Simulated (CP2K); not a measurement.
# HSe (SMILES [SeH]) at UBLYP-D3(BJ)/DZVP-MOLOPT-SR-GTH (core potential)

Aim: the energy change on altering one bond length of HSe at UBLYP-D3(BJ)/DZVP-MOLOPT-SR-GTH (core potential), from 2 runs. 

The results are computed with CP2K 2026.2.

7 further runs of the same task are left out: 4 that didn't finish, 3 set aside as unsound or not needed.

## (1) Starting point

HSe has 2 atoms, charge 0, and is taken as a doublet. SMILES: `[SeH]`. The coordinates come from a PBE0-D4/def2-TZVP relaxation.

Bond lengths: Se1–H2 1.471 Å.

## (2) The energy at UBLYP-D3(BJ)/DZVP-MOLOPT-SR-GTH (core potential)

Contents of run.inp:

```
&GLOBAL
  PROJECT_NAME run
  RUN_TYPE ENERGY
  PRINT_LEVEL MEDIUM
&END GLOBAL
&FORCE_EVAL
  METHOD QS
  &DFT
    BASIS_SET_FILE_NAME BASIS_MOLOPT
    POTENTIAL_FILE_NAME GTH_POTENTIALS
    CHARGE 0
    MULTIPLICITY 2
    LSD T
    &QS
      METHOD GPW
      EPS_DEFAULT 1.0E-10
    &END QS
    &MGRID
      CUTOFF 400
      REL_CUTOFF 50
      NGRIDS 4
    &END MGRID
    &POISSON
      PERIODIC NONE
      POISSON_SOLVER MULTIPOLE
    &END POISSON
    &SCF
      SCF_GUESS ATOMIC
      EPS_SCF 1.0E-06
      MAX_SCF 40
      &OT ON
        MINIMIZER CG
        PRECONDITIONER FULL_ALL
      &END OT
      &OUTER_SCF
        EPS_SCF 1.0E-06
        MAX_SCF 8
      &END OUTER_SCF
    &END SCF
    &XC
      &XC_FUNCTIONAL BLYP
      &END XC_FUNCTIONAL
      &VDW_POTENTIAL
        POTENTIAL_TYPE PAIR_POTENTIAL
        &PAIR_POTENTIAL
          TYPE DFTD3(BJ)
          PARAMETER_FILE_NAME dftd3.dat
          REFERENCE_FUNCTIONAL BLYP
          R_CUTOFF 15
        &END PAIR_POTENTIAL
      &END VDW_POTENTIAL
    &END XC
    &PRINT
      &MOMENTS
        PERIODIC F
        REFERENCE COM
        MAX_MOMENT 1
      &END MOMENTS
      &MO_CUBES
        NLUMO 3
        NHOMO -1
        WRITE_CUBE F
      &END MO_CUBES
      &HIRSHFELD OFF
      &END HIRSHFELD
    &END PRINT
  &END DFT
  &SUBSYS
    &CELL
      ABC [angstrom] 8.2 7.5 7.6
      PERIODIC NONE
    &END CELL
    &COORD
      Se    -0.624700     0.225700    -0.315900
      H      0.624700    -0.225700     0.315900
    &END COORD
    &TOPOLOGY
      &CENTER_COORDINATES
      &END CENTER_COORDINATES
    &END TOPOLOGY
    &KIND Se
      BASIS_SET DZVP-MOLOPT-SR-GTH-q6
      POTENTIAL GTH-BLYP-q6
    &END KIND
    &KIND H
      BASIS_SET DZVP-MOLOPT-SR-GTH-q1
      POTENTIAL GTH-BLYP-q1
    &END KIND
  &END SUBSYS
&END FORCE_EVAL
```

Command:

```sh
$ OMP_NUM_THREADS=1 cp2k.psmp -i run.inp > run.out 2>&1
```

Log:

```text
CP2K| version string:                                       CP2K version 2026.2
[...]
 GLOBAL| Method name                                                        CP2K
[...]
 GLOBAL| Run type                                                         ENERGY
[...]
 DFT| Spin unrestricted (spin-polarized) Kohn-Sham calculation               UKS
 DFT| Multiplicity                                                             2
[...]
 DFT| Charge                                                                   0
[...]
 FUNCTIONAL| BECKE88:
 FUNCTIONAL| LYP:
[...]
 QS| Method:                                                                 GPW
[...]
 QS| Density cutoff [a.u.]:                                                200.0
[...]
 QS| Relative density cutoff [a.u.]:                                        25.0
[...]
                             - Atoms:                                          2
[...]
                             - Spherical basis functions:                     18
[...]
 Number of electrons:                                                          4
[...]
     1 OT CG       0.15E+00    0.9     0.05250789        -9.8669546514 -9.87E+00
[...]
     9 OT CG       0.40E+00    1.0     0.00000072        -9.9230698835 -1.34E-10
  *** SCF run converged in     9 steps ***
[...]
  Overlap energy of the core charge distribution:               0.00000083885005
  Self energy of the core charge distribution:                -21.32304749584902
  Core Hamiltonian energy:                                      4.89581169128779
  Hartree energy:                                               8.83267961056056
  Exchange-correlation energy:                                 -2.32760797753373
  Dispersion energy:                                           -0.00090655085119
  Total energy:                                                -9.92306988353555
[...]
                     Mulliken Population Analysis
 #  Atom  Element  Kind  Atomic population (alpha,beta) Net charge  Spin moment
       1     Se       1         3.541570     2.530969    -0.072539     1.010602
       2     H        2         0.458430     0.469031     0.072539    -0.010602
 # Total charge and spin        4.000000     3.000000     0.000000     1.000000
[...]
  Dipole moment [Debye]
    X=  0.4370897E+00 Y= -0.1582703E+00 Z=  0.2214784E+00  Total=      0.5149268
[...]
 HOMO - LUMO gap [eV] :    0.239284
 ENERGY| Total FORCE_EVAL ( QS ) energy [hartree]             -9.923069883535547
[...]
```

Run time: 70 s. Hardware: 1 thread of Arm Neoverse V1, shared host; peak memory 0.58 GiB.

## (3) The distorted shape, same level

Contents of molecule.xyz:

```xyz
2

Se    -0.812122     0.293414    -0.410676
H      0.624700    -0.225700     0.315900
```

Contents of gas.inp:

```
&GLOBAL
  PROJECT gas
  RUN_TYPE ENERGY
  PRINT_LEVEL MEDIUM
&END

&FORCE_EVAL
  METHOD Quickstep
  &DFT
    BASIS_SET_FILE_NAME BASIS_MOLOPT
    POTENTIAL_FILE_NAME GTH_POTENTIALS
    CHARGE 0
    MULTIPLICITY 2
    LSD T
    ! Quickstep
    &QS
      METHOD GPW
      EPS_DEFAULT 1.0E-10
    &END
    &MGRID
      CUTOFF 400
      REL_CUTOFF 50
      NGRIDS 4
    &END
    &POISSON
      PERIODIC NONE
      POISSON_SOLVER MULTIPOLE
    &END
    ! SCF settings
    &SCF
      SCF_GUESS ATOMIC
      EPS_SCF 1.0E-06
      MAX_SCF 40
      &OT ON
        MINIMIZER CG
        PRECONDITIONER FULL_ALL
      &END
      &OUTER_SCF
        EPS_SCF 1.0E-06
        MAX_SCF 5
      &END
    &END
    ! functional
    &XC
      &XC_FUNCTIONAL BLYP
      &END
      &VDW_POTENTIAL
        POTENTIAL_TYPE PAIR_POTENTIAL
        &PAIR_POTENTIAL
          TYPE DFTD3(BJ)
          PARAMETER_FILE_NAME dftd3.dat
          REFERENCE_FUNCTIONAL BLYP
          R_CUTOFF 15
        &END
      &END
    &END
    &PRINT
      &MOMENTS
        PERIODIC F
        REFERENCE COM
        MAX_MOMENT 1
      &END
      &MO_CUBES
        NLUMO 5
        NHOMO -1
        WRITE_CUBE F
      &END
      &HIRSHFELD OFF
      &END
    &END
  &END
  ! structure
  &SUBSYS
    &CELL
      ABC [angstrom] 8.4 7.5 7.7
      PERIODIC NONE
    &END
    &TOPOLOGY
      COORD_FILE_NAME molecule.xyz
      COORD_FILE_FORMAT XYZ
      &CENTER_COORDINATES
      &END
    &END
    &KIND Se
      BASIS_SET DZVP-MOLOPT-SR-GTH-q6
      POTENTIAL GTH-BLYP-q6
    &END
    &KIND H
      BASIS_SET DZVP-MOLOPT-SR-GTH-q1
      POTENTIAL GTH-BLYP-q1
    &END
  &END
&END
```

Command:

```sh
$ OMP_NUM_THREADS=1 cp2k.psmp gas.inp > gas.out
```

Log:

```text
CP2K| version string:                                       CP2K version 2026.2
[...]
 GLOBAL| Method name                                                        CP2K
[...]
 GLOBAL| Run type                                                         ENERGY
[...]
 DFT| Spin unrestricted (spin-polarized) Kohn-Sham calculation               UKS
 DFT| Multiplicity                                                             2
[...]
 DFT| Charge                                                                   0
[...]
 FUNCTIONAL| BECKE88:
 FUNCTIONAL| LYP:
[...]
 QS| Method:                                                                 GPW
[...]
 QS| Density cutoff [a.u.]:                                                200.0
[...]
 QS| Relative density cutoff [a.u.]:                                        25.0
[...]
                             - Atoms:                                          2
[...]
                             - Spherical basis functions:                     18
[...]
 Number of electrons:                                                          4
[...]
     1 OT CG       0.15E+00    0.9     0.04779395        -9.8594304080 -9.86E+00
[...]
    11 OT CG       0.43E+00    0.9     0.00000085        -9.9104701997 -6.91E-11
  *** SCF run converged in    11 steps ***
[...]
  Overlap energy of the core charge distribution:               0.00000001005636
  Self energy of the core charge distribution:                -21.32304749584902
  Core Hamiltonian energy:                                      4.80382703696694
  Hartree energy:                                               8.89579753774988
  Exchange-correlation energy:                                 -2.28613041024612
  Dispersion energy:                                           -0.00091687840440
  Total energy:                                                -9.91047019972635
[...]
                     Mulliken Population Analysis
 #  Atom  Element  Kind  Atomic population (alpha,beta) Net charge  Spin moment
       1     Se       1         3.579388     2.555553    -0.134941     1.023836
       2     H        2         0.420612     0.444447     0.134941    -0.023836
 # Total charge and spin        4.000000     3.000000     0.000000     1.000000
[...]
  Dipole moment [Debye]
    X=  0.5364939E+00 Y= -0.1942653E+00 Z=  0.2716891E+00  Total=      0.6319650
[...]
 HOMO - LUMO gap [eV] :    0.241057
 ENERGY| Total FORCE_EVAL ( QS ) energy [hartree]             -9.910470199726355
[...]
```

Wall time 72 s (1 thread of Arm Neoverse V1, shared host); peak memory 0.62 GiB.

## (4) Results

At UBLYP-D3(BJ)/DZVP-MOLOPT-SR-GTH (core potential):

| quantity | value |
| --- | --- |
| first shape: total energy | -9.92307 Eh |
| first shape: dipole moment | 0.51 D |
| first shape: HOMO energy (highest over α and β) | -5.38 eV |
| first shape: LUMO energy (lowest over α and β) | -5.14 eV |
| first shape: dispersion energy | -2.38 kJ/mol |
| first shape: ⟨S²⟩ | 0.752 |
| distorted shape: total energy | -9.91047 Eh |
| distorted shape: dipole moment | 0.63 D |
| distorted shape: HOMO energy (highest over α and β) | -5.34 eV |
| distorted shape: LUMO energy (lowest over α and β) | -5.10 eV |
| distorted shape: dispersion energy | -2.41 kJ/mol |
| distorted shape: ⟨S²⟩ | 0.753 |
| energy change with the Se1–H2 bond stretched from 1.471 to 1.692 Å | 0.343 eV |

With the Se1–H2 bond stretched from 1.471 to 1.692 Å the energy rises by 0.34 eV (7.9 kcal/mol). The first shape isn't relaxed at this level, so the change isn't measured from a minimum.
